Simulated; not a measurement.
# KCaI3: a trial structure relaxed, part 2 of 3

Where does KCaI3 go from the start given, tetragonal perovskite type (P4mm, No. 99)?

DFT PBE, scalar-relativistic, plane waves, PAW. Earlier steps stand in the parts before.

## (3) A loose first relaxation

Contents of input.yaml:

```yaml
crystal:
  lattice:
    - [5.7196582219, 0.0, 0.0]
    - [0.0, 5.7196582219, 0.0]
    - [0.0, 0.0, 5.7913331369]
  atoms:
    - { symbol: K, position: [0.0, 0.0, 0.0] }
    - { symbol: Ca, position: [0.5, 0.5, 0.515] }
    - { symbol: I, position: [0.5, 0.5, 0.975] }
    - { symbol: I, position: [0.0, 0.5, 0.485] }
    - { symbol: I, position: [0.5, 0.0, 0.485] }
basis:
  ecutwfc: 420
kpoints:
  mp_grid: { grid: [4, 4, 4] }
hamiltonian:
  xc: pbe
scf:
  occupations: { method: gaussian, width: 0.1 }
  lower_state_search: "off"
output:
  forces: true
  stress: true
  eigenvalues: true
relax:
  adjacent_minimum: "off"
  f_tol: 0.04
  max_steps: 70
  cell: { stress_tol: 0.4 }
```

Run with:

```
$ dft run input.yaml --threads 1 --pin off --max-ram 2560MiB --backend cpu --events-out ev --progress --plain --runs-dir out
```

Log:

```text
Warning: RAYON_NUM_THREADS=1 ignored (pool sized by the plan → 1); use --threads N
Engine: dft, aarch64-unknown-linux-gnu
Pseudopotentials: kind: paw
Pseudopotential: K, paw, valence charge 9, recommended cutoff 420 eV (normal), K.paw
Pseudopotential: Ca, paw, valence charge 10, recommended cutoff 420 eV (normal), Ca.paw
Pseudopotential: I, paw, valence charge 17, recommended cutoff 420 eV (normal), I.paw
Functional definition: PBE
  parameter kappa = 0.804
  parameter beta = 0.06672455060314922
  exchange = pbe_x(kappa = kappa, mu = beta*pi^2/3)
  correlation = pbe_c(beta = beta)
Crystal: 5 atoms, lattice volume = 189.461 Å³
Basis set: ecut = 420 eV, 3743 PW (Γ), exchange–correlation on 80×80×80 points (8 copies of the dense FFT grid, shifted against one another)
Bands: 42, of which v1, the nominal top of the filled ones, is band 35 counted from 1 (34 counted from 0)
Symmetry: 8 space group operations
Space group: P4mm (ITA 99), of the structure as read, at distance tolerance 5.7e-5 Å
k-points: 18 of 64 (time reversal used)
Non-local potential: K, projectors of the file, l = 0: 3, l = 1: 2, l = 2: 2
Non-local potential: Ca, projectors of the file, l = 0: 3, l = 1: 2, l = 2: 2
Non-local potential: I, projectors of the file, l = 0: 2, l = 1: 2, l = 2: 2, l = 3: 2
PAW form: soft (Blöchl's): semilocal exchange-correlation on the pseudo side does not see the compensation charge
PAW one-centre angular grid: K, 110 points (default); XC on 64 Gauss nodes
PAW one-centre angular grid: Ca, 110 points (default); XC on 64 Gauss nodes
PAW one-centre angular grid: I, 590 points (default); XC on 64 Gauss nodes
Initial density: superposition of atomic densities (neutral atoms: chi_scale 0, normalization atom), corrected by the library's trained network
Initial wavefunctions: pseudopotential atomic-orbital guess
Functional: x = pbe(κ = 0.804, μ = 0.2195149727645171), c = pbe(β = 0.06672455060314922)
SCF iter   1: F=—  HF=-25900.062551 eV  |F-HF|=—  |Δ(HF+E_count)|=         —  Δρ=7.62e-4  dr2=1.10e-3  ethr=1.77e-3  ⟨swp⟩=11.3  Hψ=4105  notcnv=0
preconditioner: auto → Resta (q_TF=auto, 2.311 Å⁻¹)  ε∞=2.8  [insulator: Δε(μ)=3.244 eV  Ē_g=11.037 eV  σ=0.100 eV  W_gap=1.00  n_scr=32 (ndim 8)  ℏωp=14.8 eV  f_vac=0.128  D(μ)=0.00/eV (n_scr^D=0)  ε∞_Penn≈2.8]
SCF iter   2: F=—  HF=-25900.064306 eV  |F-HF|=—  |Δ(HF+E_count)|=   1.76e-3  Δρ=6.51e-4  dr2=2.23e-3  ethr=1.58e-6  ⟨swp⟩=3.0  Hψ=1640  notcnv=0  defer=2
SCF iter   3: F=—  HF=-25900.063950 eV  |F-HF|=—  |Δ(HF+E_count)|=   3.56e-4  Δρ=4.35e-4  dr2=9.91e-4  ethr=1.58e-6  ⟨swp⟩=2.1  Hψ=864  notcnv=0  defer=2
SCF iter   4: F=—  HF=-25900.063799 eV  |F-HF|=—  |Δ(HF+E_count)|=   1.51e-4  Δρ=1.72e-4  dr2=7.57e-5  ethr=1.42e-6  ⟨swp⟩=2.1  Hψ=987  notcnv=0  defer=2
SCF iter   5: F=—  HF=-25900.063989 eV  |F-HF|=—  |Δ(HF+E_count)|=   1.91e-4  Δρ=1.91e-4  dr2=1.81e-4  ethr=1.08e-7  ⟨swp⟩=3.3  Hψ=1538  notcnv=0  defer=2
SCF iter   6: F=—  HF=-25900.063924 eV  |F-HF|=—  |Δ(HF+E_count)|=   6.53e-5  Δρ=7.37e-5  dr2=2.65e-5  ethr=1.08e-7  ⟨swp⟩=3.1  Hψ=1458  notcnv=0  defer=2
SCF iter   7: F=—  HF=-25900.063913 eV  |F-HF|=—  |Δ(HF+E_count)|=   1.08e-5  Δρ=6.30e-6  dr2=1.53e-7  ethr=3.79e-8  ⟨swp⟩=3.0  Hψ=1492  notcnv=0  defer=2
SCF iter   8: F=-25900.063913 eV  HF=-25900.063913 eV  |F-HF|=7.79e-8  |Δ(HF+E_count)|=   3.75e-8  Δρ=4.38e-6  dr2=8.28e-8  ethr=1.43e-10  ⟨swp⟩=12.6  Hψ=3800  notcnv=0
SCF 1 converged in 8 iterations: F = -25900.063913 eV  dr2 = 8.28e-8
relax step   1: F+E_penalty+E_count = -25900.06391328 eV  Δ(F+E_penalty+E_count) = +0.000e0 eV  max|allowed force component| = 2.066e0 eV/Å  Δτ_max = 0.0000 Å  P = +5.877 GPa  Ω = 189.461 Å³  (8 SCF iters, dr2 threshold 1.00e-7 eV, accepted)
Crystal: 5 atoms, lattice volume = 212.686 Å³
Basis set: ecut = 420 eV, 4141 PW (Γ), exchange–correlation on 80×80×80 points (8 copies of the dense FFT grid, shifted against one another)
Initial density: handed on by an earlier stage of this run
Initial wavefunctions: those handed on with the density
iter 1 solved again at ethr=3.28e-4 eV; its pass at ethr=3.10e-3 eV (dr2=2.30e-1 eV) is discarded
SCF iter   1: F=—  HF=-25900.847366 eV  |F-HF|=—  |Δ(HF+E_count)|=         —  Δρ=7.42e-3  dr2=2.31e-1  ethr=3.28e-4  ⟨swp⟩=1.1  Hψ=4612  notcnv=0
preconditioner: auto → Resta (q_TF=auto, 2.267 Å⁻¹)  ε∞=2.6  [insulator: Δε(μ)=3.383 eV  Ē_g=11.006 eV  σ=0.100 eV  W_gap=1.00  n_scr=32 (ndim 8)  ℏωp=13.9 eV  f_vac=0.186  D(μ)=0.00/eV (n_scr^D=0)  ε∞_Penn≈2.6]
SCF iter   2: F=—  HF=-25900.769813 eV  |F-HF|=—  |Δ(HF+E_count)|=   7.76e-2  Δρ=3.57e-3  dr2=4.75e-2  ethr=3.28e-4  ⟨swp⟩=3.7  Hψ=1398  notcnv=0  defer=5
SCF iter   3: F=—  HF=-25900.753127 eV  |F-HF|=—  |Δ(HF+E_count)|=   1.67e-2  Δρ=7.85e-4  dr2=1.48e-3  ethr=6.79e-5  ⟨swp⟩=3.0  Hψ=1387  notcnv=0  defer=11
SCF iter   4: F=—  HF=-25900.753103 eV  |F-HF|=—  |Δ(HF+E_count)|=   2.49e-5  Δρ=2.19e-4  dr2=1.45e-4  ethr=2.11e-6  ⟨swp⟩=2.2  Hψ=1379  notcnv=0  defer=11
SCF iter   5: F=—  HF=-25900.753039 eV  |F-HF|=—  |Δ(HF+E_count)|=   6.38e-5  Δρ=5.94e-5  dr2=1.04e-5  ethr=2.06e-7  ⟨swp⟩=2.0  Hψ=1376  notcnv=0  defer=11
SCF iter   6: F=—  HF=-25900.753055 eV  |F-HF|=—  |Δ(HF+E_count)|=   1.64e-5  Δρ=1.58e-5  dr2=7.49e-7  ethr=1.49e-8  ⟨swp⟩=2.0  Hψ=1010  notcnv=0  defer=11
SCF iter   7: F=-25900.753057 eV  HF=-25900.753057 eV  |F-HF|=8.17e-8  |Δ(HF+E_count)|=   1.97e-6  Δρ=5.26e-6  dr2=8.50e-8  ethr=7.14e-10  ⟨swp⟩=11.9  Hψ=3538  notcnv=0
SCF 2 converged in 7 iterations: F = -25900.753057 eV  dr2 = 8.50e-8
relax step   2: F+E_penalty+E_count = -25900.75305731 eV  Δ(F+E_penalty+E_count) = -6.891e-1 eV  max|allowed force component| = 2.491e-1 eV/Å  Δτ_max = 0.1926 Å  P = +1.926 GPa  Ω = 212.686 Å³  energy of the carried Pulay correction = -1.526e-3 eV  (7 SCF iters, dr2 threshold 5.00e-7 eV, accepted)
Crystal: 5 atoms, lattice volume = 230.888 Å³
Basis set: ecut = 420 eV, 4513 PW (Γ), exchange–correlation on 80×80×80 points (8 copies of the dense FFT grid, shifted against one another)
iter 1 solved again at ethr=1.35e-4 eV; its pass at ethr=3.10e-3 eV (dr2=9.45e-2 eV) is discarded
SCF iter   1: F=—  HF=-25900.914780 eV  |F-HF|=—  |Δ(HF+E_count)|=         —  Δρ=3.77e-3  dr2=9.54e-2  ethr=1.35e-4  ⟨swp⟩=1.4  Hψ=4362  notcnv=0
preconditioner: auto → Resta (q_TF=auto, 2.236 Å⁻¹)  ε∞=2.6  [insulator: Δε(μ)=3.344 eV  Ē_g=10.719 eV  σ=0.100 eV  W_gap=1.00  n_scr=32 (ndim 8)  ℏωp=13.4 eV  f_vac=0.211  D(μ)=0.00/eV (n_scr^D=0)  ε∞_Penn≈2.6]
SCF iter   2: F=—  HF=-25900.881043 eV  |F-HF|=—  |Δ(HF+E_count)|=   3.37e-2  Δρ=1.58e-3  dr2=1.60e-2  ethr=1.35e-4  ⟨swp⟩=2.9  Hψ=1323  notcnv=0  defer=2
SCF iter   3: F=—  HF=-25900.874735 eV  |F-HF|=—  |Δ(HF+E_count)|=   6.31e-3  Δρ=4.93e-4  dr2=9.14e-4  ethr=2.28e-5  ⟨swp⟩=2.7  Hψ=1170  notcnv=0  defer=2
SCF iter   4: F=—  HF=-25900.874591 eV  |F-HF|=—  |Δ(HF+E_count)|=   1.44e-4  Δρ=1.74e-4  dr2=1.10e-4  ethr=1.31e-6  ⟨swp⟩=2.0  Hψ=1363  notcnv=0  defer=2
SCF iter   5: F=—  HF=-25900.874528 eV  |F-HF|=—  |Δ(HF+E_count)|=   6.32e-5  Δρ=4.22e-5  dr2=6.13e-6  ethr=1.57e-7  ⟨swp⟩=2.0  Hψ=1383  notcnv=0  defer=2
SCF iter   6: F=-25900.874537 eV  HF=-25900.874536 eV  |F-HF|=6.98e-7  |Δ(HF+E_count)|=   8.62e-6  Δρ=1.11e-5  dr2=3.14e-7  ethr=7.14e-10  ⟨swp⟩=9.1  Hψ=4083  notcnv=0
SCF 3 converged in 6 iterations: F = -25900.874537 eV  dr2 = 3.14e-7
relax step   3: F+E_penalty+E_count = -25900.87453696 eV  Δ(F+E_penalty+E_count) = -1.215e-1 eV  max|allowed force component| = 2.268e-1 eV/Å  Δτ_max = 0.0337 Å  P = +0.290 GPa  Ω = 230.888 Å³  energy of the carried Pulay correction = -2.605e-3 eV  (6 SCF iters, dr2 threshold 5.00e-7 eV, accepted)
Crystal: 5 atoms, lattice volume = 234.562 Å³
Basis set: ecut = 420 eV, 4601 PW (Γ), exchange–correlation on 80×80×80 points (8 copies of the dense FFT grid, shifted against one another)
iter 1 solved again at ethr=4.42e-5 eV; its pass at ethr=3.10e-3 eV (dr2=3.09e-2 eV) is discarded
SCF iter   1: F=—  HF=-25900.902892 eV  |F-HF|=—  |Δ(HF+E_count)|=         —  Δρ=3.02e-3  dr2=3.55e-2  ethr=4.42e-5  ⟨swp⟩=2.1  Hψ=4119  notcnv=0
preconditioner: auto → Resta (q_TF=auto, 2.230 Å⁻¹)  ε∞=2.6  [insulator: Δε(μ)=3.274 eV  Ē_g=10.535 eV  σ=0.100 eV  W_gap=1.00  n_scr=32 (ndim 8)  ℏωp=13.3 eV  f_vac=0.212  D(μ)=0.00/eV (n_scr^D=0)  ε∞_Penn≈2.6]
SCF iter   2: F=—  HF=-25900.892953 eV  |F-HF|=—  |Δ(HF+E_count)|=   9.94e-3  Δρ=1.29e-3  dr2=2.25e-3  ethr=4.42e-5  ⟨swp⟩=2.0  Hψ=1077  notcnv=0
SCF iter   3: F=—  HF=-25900.892559 eV  |F-HF|=—  |Δ(HF+E_count)|=   3.93e-4  Δρ=4.08e-4  dr2=2.11e-4  ethr=3.22e-6  ⟨swp⟩=2.0  Hψ=1076  notcnv=0
SCF iter   4: F=—  HF=-25900.892499 eV  |F-HF|=—  |Δ(HF+E_count)|=   6.02e-5  Δρ=9.40e-5  dr2=2.47e-5  ethr=3.02e-7  ⟨swp⟩=2.8  Hψ=1419  notcnv=0
SCF iter   5: F=—  HF=-25900.892502 eV  |F-HF|=—  |Δ(HF+E_count)|=   3.08e-6  Δρ=2.01e-5  dr2=1.33e-6  ethr=3.53e-8  ⟨swp⟩=2.0  Hψ=1386  notcnv=0
SCF iter   6: F=-25900.892504 eV  HF=-25900.892503 eV  |F-HF|=1.77e-7  |Δ(HF+E_count)|=   1.10e-6  Δρ=7.04e-6  dr2=1.45e-7  ethr=7.14e-10  ⟨swp⟩=10.2  Hψ=3531  notcnv=0
SCF 4 converged in 6 iterations: F = -25900.892504 eV  dr2 = 1.45e-7
relax step   4: F+E_penalty+E_count = -25900.89250367 eV  Δ(F+E_penalty+E_count) = -1.797e-2 eV  max|allowed force component| = 4.793e-2 eV/Å  Δτ_max = 0.0616 Å  P = +0.034 GPa  Ω = 234.562 Å³  energy of the carried Pulay correction = -2.812e-3 eV  (6 SCF iters, dr2 threshold 5.00e-7 eV, accepted)
Crystal: 5 atoms, lattice volume = 235.261 Å³
Basis set: ecut = 420 eV, 4625 PW (Γ), exchange–correlation on 80×80×80 points (8 copies of the dense FFT grid, shifted against one another)
iter 1 solved again at ethr=1.06e-5 eV; its pass at ethr=3.10e-3 eV (dr2=7.40e-3 eV) is discarded
SCF iter   1: F=—  HF=-25900.897569 eV  |F-HF|=—  |Δ(HF+E_count)|=         —  Δρ=1.49e-3  dr2=9.77e-3  ethr=1.06e-5  ⟨swp⟩=2.9  Hψ=3893  notcnv=0
preconditioner: auto → Resta (q_TF=auto, 2.229 Å⁻¹)  ε∞=2.6  [insulator: Δε(μ)=3.261 eV  Ē_g=10.503 eV  σ=0.100 eV  W_gap=1.00  n_scr=32 (ndim 8)  ℏωp=13.3 eV  f_vac=0.213  D(μ)=0.00/eV (n_scr^D=0)  ε∞_Penn≈2.6]
SCF iter   2: F=—  HF=-25900.894805 eV  |F-HF|=—  |Δ(HF+E_count)|=   2.76e-3  Δρ=5.94e-4  dr2=5.25e-4  ethr=1.06e-5  ⟨swp⟩=2.0  Hψ=1080  notcnv=0
SCF iter   3: F=—  HF=-25900.894701 eV  |F-HF|=—  |Δ(HF+E_count)|=   1.04e-4  Δρ=1.89e-4  dr2=4.05e-5  ethr=7.50e-7  ⟨swp⟩=2.1  Hψ=1165  notcnv=0
SCF iter   4: F=—  HF=-25900.894637 eV  |F-HF|=—  |Δ(HF+E_count)|=   6.40e-5  Δρ=4.61e-5  dr2=5.21e-6  ethr=5.79e-8  ⟨swp⟩=2.0  Hψ=1061  notcnv=0
SCF iter   5: F=—  HF=-25900.894638 eV  |F-HF|=—  |Δ(HF+E_count)|=   1.09e-6  Δρ=8.82e-6  dr2=2.74e-7  ethr=7.44e-9  ⟨swp⟩=2.0  Hψ=1386  notcnv=0
SCF iter   6: F=-25900.894638 eV  HF=-25900.894638 eV  |F-HF|=2.53e-8  |Δ(HF+E_count)|=   2.07e-7  Δρ=2.74e-6  dr2=2.04e-8  ethr=2.05e-10  ⟨swp⟩=9.2  Hψ=3463  notcnv=0
SCF 5 converged in 6 iterations: F = -25900.894638 eV  dr2 = 2.04e-8
relax step   5: F+E_penalty+E_count = -25900.89463806 eV  Δ(F+E_penalty+E_count) = -2.134e-3 eV  max|allowed force component| = 5.026e-2 eV/Å  Δτ_max = 0.0253 Å  P = -0.011 GPa  Ω = 235.261 Å³  energy of the carried Pulay correction = -2.851e-3 eV  (6 SCF iters, dr2 threshold 1.44e-7 eV, accepted)
Crystal: 5 atoms, lattice volume = 235.207 Å³
iter 1 solved again at ethr=1.99e-6 eV; its pass at ethr=3.10e-3 eV (dr2=1.39e-3 eV) is discarded
SCF iter   1: F=—  HF=-25900.895757 eV  |F-HF|=—  |Δ(HF+E_count)|=         —  Δρ=6.17e-4  dr2=1.94e-3  ethr=1.99e-6  ⟨swp⟩=2.8  Hψ=3793  notcnv=0
preconditioner: auto → Resta (q_TF=auto, 2.229 Å⁻¹)  ε∞=2.6  [insulator: Δε(μ)=3.258 eV  Ē_g=10.497 eV  σ=0.100 eV  W_gap=1.00  n_scr=32 (ndim 8)  ℏωp=13.3 eV  f_vac=0.213  D(μ)=0.00/eV (n_scr^D=0)  ε∞_Penn≈2.6]
SCF iter   2: F=—  HF=-25900.895193 eV  |F-HF|=—  |Δ(HF+E_count)|=   5.64e-4  Δρ=2.19e-4  dr2=1.10e-4  ethr=1.99e-6  ⟨swp⟩=2.0  Hψ=1079  notcnv=0
SCF iter   3: F=—  HF=-25900.895092 eV  |F-HF|=—  |Δ(HF+E_count)|=   1.01e-4  Δρ=7.11e-5  dr2=7.39e-6  ethr=1.57e-7  ⟨swp⟩=2.0  Hψ=1046  notcnv=0
SCF iter   4: F=—  HF=-25900.895092 eV  |F-HF|=—  |Δ(HF+E_count)|=   2.35e-7  Δρ=1.86e-5  dr2=8.91e-7  ethr=1.06e-8  ⟨swp⟩=2.0  Hψ=1100  notcnv=0
SCF iter   5: F=-25900.895092 eV  HF=-25900.895092 eV  |F-HF|=2.90e-8  |Δ(HF+E_count)|=   5.82e-8  Δρ=3.67e-6  dr2=4.40e-8  ethr=2.26e-10  ⟨swp⟩=9.2  Hψ=3731  notcnv=0
SCF 6 converged in 5 iterations: F = -25900.895092 eV  dr2 = 4.40e-8
relax step   6: F+E_penalty+E_count = -25900.89509244 eV  Δ(F+E_penalty+E_count) = -4.544e-4 eV  max|allowed force component| = 3.236e-2 eV/Å  Δτ_max = 0.0118 Å  P = -0.008 GPa  Ω = 235.207 Å³  energy of the carried Pulay correction = -2.848e-3 eV  (5 SCF iters, dr2 threshold 1.58e-7 eV, accepted)
Basis set: ecut = 420 eV, 4625 PW (Γ), exchange–correlation on 90×90×90 points (8 copies of the dense FFT grid, shifted against one another)
Initial wavefunctions: pseudopotential atomic-orbital guess (no wavefunctions were taken with the density)
iter 1 solved again at ethr=3.20e-6 eV; its pass at ethr=3.10e-3 eV (dr2=2.24e-3 eV) is discarded
SCF iter   1: F=—  HF=-25900.794201 eV  |F-HF|=—  |Δ(HF+E_count)|=         —  Δρ=1.52e-3  dr2=1.52e-4  ethr=3.20e-6  ⟨swp⟩=3.4  Hψ=5735  notcnv=0
preconditioner: auto → Resta (q_TF=auto, 2.229 Å⁻¹)  ε∞=2.6  [insulator: Δε(μ)=3.226 eV  Ē_g=10.491 eV  σ=0.100 eV  W_gap=1.00  n_scr=32 (ndim 8)  ℏωp=13.3 eV  f_vac=0.212  D(μ)=0.00/eV (n_scr^D=0)  ε∞_Penn≈2.6]
SCF iter   2: F=—  HF=-25900.865039 eV  |F-HF|=—  |Δ(HF+E_count)|=   7.08e-2  Δρ=7.64e-4  dr2=3.31e-5  ethr=2.18e-7  ⟨swp⟩=2.3  Hψ=1201  notcnv=0
SCF iter   3: F=—  HF=-25900.897908 eV  |F-HF|=—  |Δ(HF+E_count)|=   3.29e-2  Δρ=1.19e-4  dr2=2.41e-6  ethr=4.72e-8  ⟨swp⟩=2.0  Hψ=1098  notcnv=0
SCF iter   4: F=—  HF=-25900.898767 eV  |F-HF|=—  |Δ(HF+E_count)|=   8.59e-4  Δρ=1.16e-5  dr2=1.21e-7  ethr=3.45e-9  ⟨swp⟩=2.0  Hψ=1098  notcnv=0
SCF iter   5: F=—  HF=-25900.898774 eV  |F-HF|=—  |Δ(HF+E_count)|=   7.01e-6  Δρ=2.43e-6  dr2=2.71e-8  ethr=1.73e-10  ⟨swp⟩=2.0  Hψ=1386  notcnv=0
SCF iter   6: F=—  HF=-25900.898774 eV  |F-HF|=—  |Δ(HF+E_count)|=   8.75e-8  Δρ=9.56e-7  dr2=7.93e-9  ethr=3.87e-11  ⟨swp⟩=3.0  Hψ=1386  notcnv=0
SCF iter   7: F=-25900.898774 eV  HF=-25900.898774 eV  |F-HF|=1.76e-9  |Δ(HF+E_count)|=   1.18e-8  Δρ=3.75e-7  dr2=1.32e-9  ethr=4.57e-12  ⟨swp⟩=8.9  Hψ=3256  notcnv=0
SCF 7 converged in 7 iterations: F = -25900.898774 eV  dr2 = 1.32e-9
relax step   7: F+E_penalty+E_count = -25900.89877414 eV  Δ(F+E_penalty+E_count) = -3.682e-3 eV  max|allowed force component| = 3.236e-2 eV/Å  Δτ_max = 0.0000 Å  P = +0.021 GPa  Ω = 235.207 Å³  stress off target by 3.68e-2 GPa  SCF on the basis re-selected at this cell (its energy is not comparable with the rows above)  (7 SCF iters)
basis re-selected at this cell: Δ(F+E_penalty+E_count) = -3.682e-3 eV, ΔP = +0.029 GPa vs the last step (what re-selecting the basis moved, of the pressure what is left beyond the Pulay correction that the steps carried, after the strain that the cell walked since its last selection, with what the two solves' SCF thresholds leave and, on support functions, any second-order correction that the steps lacked; it is no measure of the basis error at this ecutwfc). The dense FFT grid was sized anew with the basis: this SCF ran on 45×45×45 points, the steps before it on 40×40×40, so part of this shift can come from that change (see relax.cell in the input reference). This SCF's stress stands 3.68e-2 GPa from its target on what of the cell is left free (relax.cell.stress_tol is 4.00e-1 GPa) and its largest allowed force component is 3.24e-2 eV/Å (relax.f_tol is 4.00e-2 eV/Å): within both
SCF converged after 7 iterations
Free energy (F): -25900.898774 eV
Harris-Foulkes:  -25900.898774 eV  (|F-HF|=1.76e-9)
Internal energy: -25900.898774 eV  (E = F + TS)
E sigma→0 (E₀):  -25900.898774 eV
Fermi energy:    4.405668 eV
--- Per-component energies (eV) ---
  E_band       = -1539.474662
  E_kinetic    = 1096.740456
  E_local      = -8632.941733  (includes V_loc(G=0)·N_el)
  E_nonlocal   = -194.563606
  E_hartree    = 4129.973958
  E_xc         = -656.269236
  E_vxc        = -721.382452  (∫ρ·V_xc dr)
  E_paw        = -16091.279792  (= ΣΔE_a)
  E_vpaw       = -1347.272960  (= ΣTr[D̂ρ^β])
  E_aug_tail   = -0.000038  (compensation charges beyond the density's cutoff)
  E_ewald      = -5552.558782
  E_smearing   = -0.000000  (= −TS)
  E_closure    = -0.000000  (closes the sum)
  Σ components = -25900.898774   (vs F -25900.898774, Δ=0.00e0)
--- Forces (eV/Å), atoms counted from 1 ---
  atom   1  K      0.00000000    -0.00000000     0.00281485
  atom   2  Ca    -0.00000000     0.00000000    -0.03088039
  atom   3  I      0.00000000    -0.00000000     0.03236144
  atom   4  I     -0.00000000    -0.00000000    -0.00214763
  atom   5  I     -0.00000000     0.00000000    -0.00214763
  max |Σ_I F_I| component: 6.37e-7 eV/Å
--- Stress (GPa, compression-positive) ---
        0.013680      -0.000000       0.000000
       -0.000000       0.013680       0.000000
        0.000000       0.000000       0.036778
  P = ⅓ Tr σ = 0.0214 GPa (0.214 kbar)
--- Band table (eV; the first three rows and the last of 18) ---
  k-point 0: bands = ["-40.5854", "-40.5839", "-40.5835", "-40.5622", "-40.5622", "-40.5610", "-40.5606", "-40.5606", "-40.5604", "-40.5168", "-40.5163", "-40.5154", "-40.5154", "-40.5150", "-40.5148", "-37.2218", "-27.2208", "-18.2411", "-18.2409", "-18.2409", "-10.6698", "-10.6698", "-10.6697", "-8.5101", "-8.0966", "-8.0955", "0.7675", "0.7675", "0.7679", "2.1584", "2.1584", "2.1592", "2.4482", "2.4483", "2.4483", "6.0328", "6.5207", "6.5207", "6.5211", "7.1503", "7.6049", "7.6058"]
  k-point 1: bands = ["-40.5853", "-40.5840", "-40.5835", "-40.5621", "-40.5621", "-40.5610", "-40.5606", "-40.5606", "-40.5604", "-40.5168", "-40.5163", "-40.5154", "-40.5154", "-40.5150", "-40.5148", "-37.2219", "-27.2208", "-18.2427", "-18.2408", "-18.2408", "-10.6714", "-10.6697", "-10.6697", "-8.4496", "-8.1240", "-8.0939", "0.7402", "0.8615", "0.8615", "1.9418", "2.0022", "2.0022", "2.0808", "2.3671", "2.3671", "6.5691", "6.5815", "6.9882", "6.9882", "7.3675", "7.6098", "8.1485"]
  k-point 2: bands = ["-40.5851", "-40.5841", "-40.5835", "-40.5621", "-40.5621", "-40.5610", "-40.5606", "-40.5606", "-40.5604", "-40.5169", "-40.5163", "-40.5154", "-40.5154", "-40.5150", "-40.5148", "-37.2220", "-27.2208", "-18.2443", "-18.2407", "-18.2407", "-10.6730", "-10.6696", "-10.6696", "-8.3714", "-8.1688", "-8.0923", "0.7468", "0.9942", "0.9942", "1.4996", "1.7742", "1.7742", "2.0070", "2.3357", "2.3357", "6.6209", "7.3471", "7.5452", "7.5452", "7.6071", "7.6136", "7.8125"]
  k-point 17: bands = ["-40.5851", "-40.5836", "-40.5836", "-40.5621", "-40.5621", "-40.5607", "-40.5607", "-40.5607", "-40.5606", "-40.5169", "-40.5163", "-40.5155", "-40.5154", "-40.5149", "-40.5149", "-37.2226", "-27.2207", "-18.2440", "-18.2438", "-18.2438", "-10.6709", "-10.6709", "-10.6708", "-8.1595", "-8.1577", "-8.1577", "-0.3216", "0.9582", "0.9582", "0.9605", "1.4251", "1.4273", "2.7733", "2.7748", "2.7748", "6.6550", "8.0426", "8.0432", "8.0432", "8.1160", "8.1160", "8.1171"]
--- Relaxed structure (6 steps of the walk, 6 accepted, 1 SCFs on fresh bases) ---
  F+E_penalty+E_count = -25900.89877414 eV   max|allowed force component| = 3.236e-2 eV/Å   (the final SCF, on the basis selected at the relaxed cell)
  cell:  # Å, volume = 235.2070 Å³
    - [6.174472693824065, 2.637183565702025e-34, 1.1043675621996313e-16]
    - [-5.034623170885684e-34, 6.174472693824065, -2.5412859814946786e-33]
    - [1.1182067546965427e-16, -2.573131670458558e-33, 6.169507810449125]
  atoms:
    - { symbol: K, position: [-1.4081174148371021e-18, -1.2357666527761862e-33, -0.007157842231580718] }
    - { symbol: Ca, position: [0.5, 0.5, 0.49321541426926446] }
    - { symbol: I, position: [0.5, 0.5, 0.9914542387488078] }
    - { symbol: I, position: [1.2283615747869457e-18, 0.5, 0.49124409460675406] }
    - { symbol: I, position: [0.5, 2.710605328296539e-34, 0.49124409460675406] }
```

Run time: 2.2 min. Hardware: 1 thread of Arm Neoverse V1, shared host; peak memory 0.48 GiB.

Relaxation path:

```csv
step,energy from step 1 (eV/cell),largest force component (eV/Å),pressure (GPa),volume (Å³)
1,0.0000,2.0664,5.88,189.46
2,-0.6891,0.2491,1.93,212.69
3,-0.8106,0.2268,0.29,230.89
4,-0.8286,0.0479,0.03,234.56
5,-0.8307,0.0503,-0.01,235.26
6,-0.8312,0.0324,-0.01,235.21
7,-0.8349,0.0324,0.02,235.21
```

Step 1 is the start. Step 7 repeats the geometry before it on a plane-wave basis chosen anew for that cell, so its energy need not be comparable with the rows above.

|  | before | after | change |
| --- | --- | --- | --- |
| a (Å) | 5.720 | 6.174 | +8.0 % |
| b (Å) | 5.720 | 6.174 | +8.0 % |
| c (Å) | 5.791 | 6.170 | +6.5 % |
| volume (Å³/atom) | 37.89 | 47.04 | +24.1 % |
| shortest distance (Å) | 2.664 | 3.074 | +15.4 % |
| space group (0.01 Å) | P4mm | P4mm | same |

Forces and stress were held to the start's 8 operations: a distortion of lower symmetry was not tested.

(Part 2 of 3 ends here.)
